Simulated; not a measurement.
# C₂H₃NSSi, SMILES N#C[SiH]1CS1: vertical energies of changing the electron count

With the Python package of the program (0.2.0).

Input file `c2h3nssi.xyz`:
```text
8

N    -2.59400   -1.21840    1.09630
C    -1.68170   -0.56770    0.86090
Si   -0.14940    0.38010    0.54030
C     1.13030   -0.15070   -0.71740
S     0.04750    0.91040   -1.57250
H     0.19140    1.61600    1.34270
H     1.02400   -1.19880   -1.01400
H     2.12400    0.17190   -0.59220
```

Notebook, run cell by cell (the value of a cell's last expression is shown):

**Cell 1**
```python
import dft as az
```

**Cell 2**
```python
def energy_of(molecule, charge=0, unpaired=0):
    calc = molecule.calculation().basis(gaussian="def2-TZVP").functional("PBE")
    if charge:
        calc = calc.charge(charge)
    if unpaired:
        calc = calc.spin("collinear", total=unpaired)
    report = calc.run().report
    if report["published_state_doubts"]:
        print("  doubts:", report["published_state_doubts"])
    return report["free_energy_ev"]
```

**Cell 3**
```python
geometry = az.Crystal.molecule_from_extxyz("c2h3nssi.xyz")
```

**Cell 4**
```python
# total-energy differences at one geometry
parent = energy_of(geometry, 0, 0)
cation = energy_of(geometry, 1, 1)
print(f"E(N)   = {parent:.5f} eV")
print(f"E(N-1) = {cation:.5f} eV  (1 unpaired)")
print(f"vertical ionisation energy {cation - parent:.3f} eV")
```
Output:
```text
E(N)   = -22313.87835 eV
E(N-1) = -22304.68492 eV  (1 unpaired)
vertical ionisation energy 9.193 eV
```

At this unrelaxed geometry removing an electron costs 9.19 eV.

Total energies depend on the basis set; only differences at equal settings carry meaning. The geometry is a force-field or estimated start, not a minimum of this method, and the basis set is short of its limit. All parts are taken at fixed geometry, without zero-point energy. At an unrelaxed start these energies can be a whole eV from those at the minimum, and a small affinity can change sign. Timing: 24 s on 1 thread of Arm Neoverse V1 (shared host), peak memory 0.4 GiB.
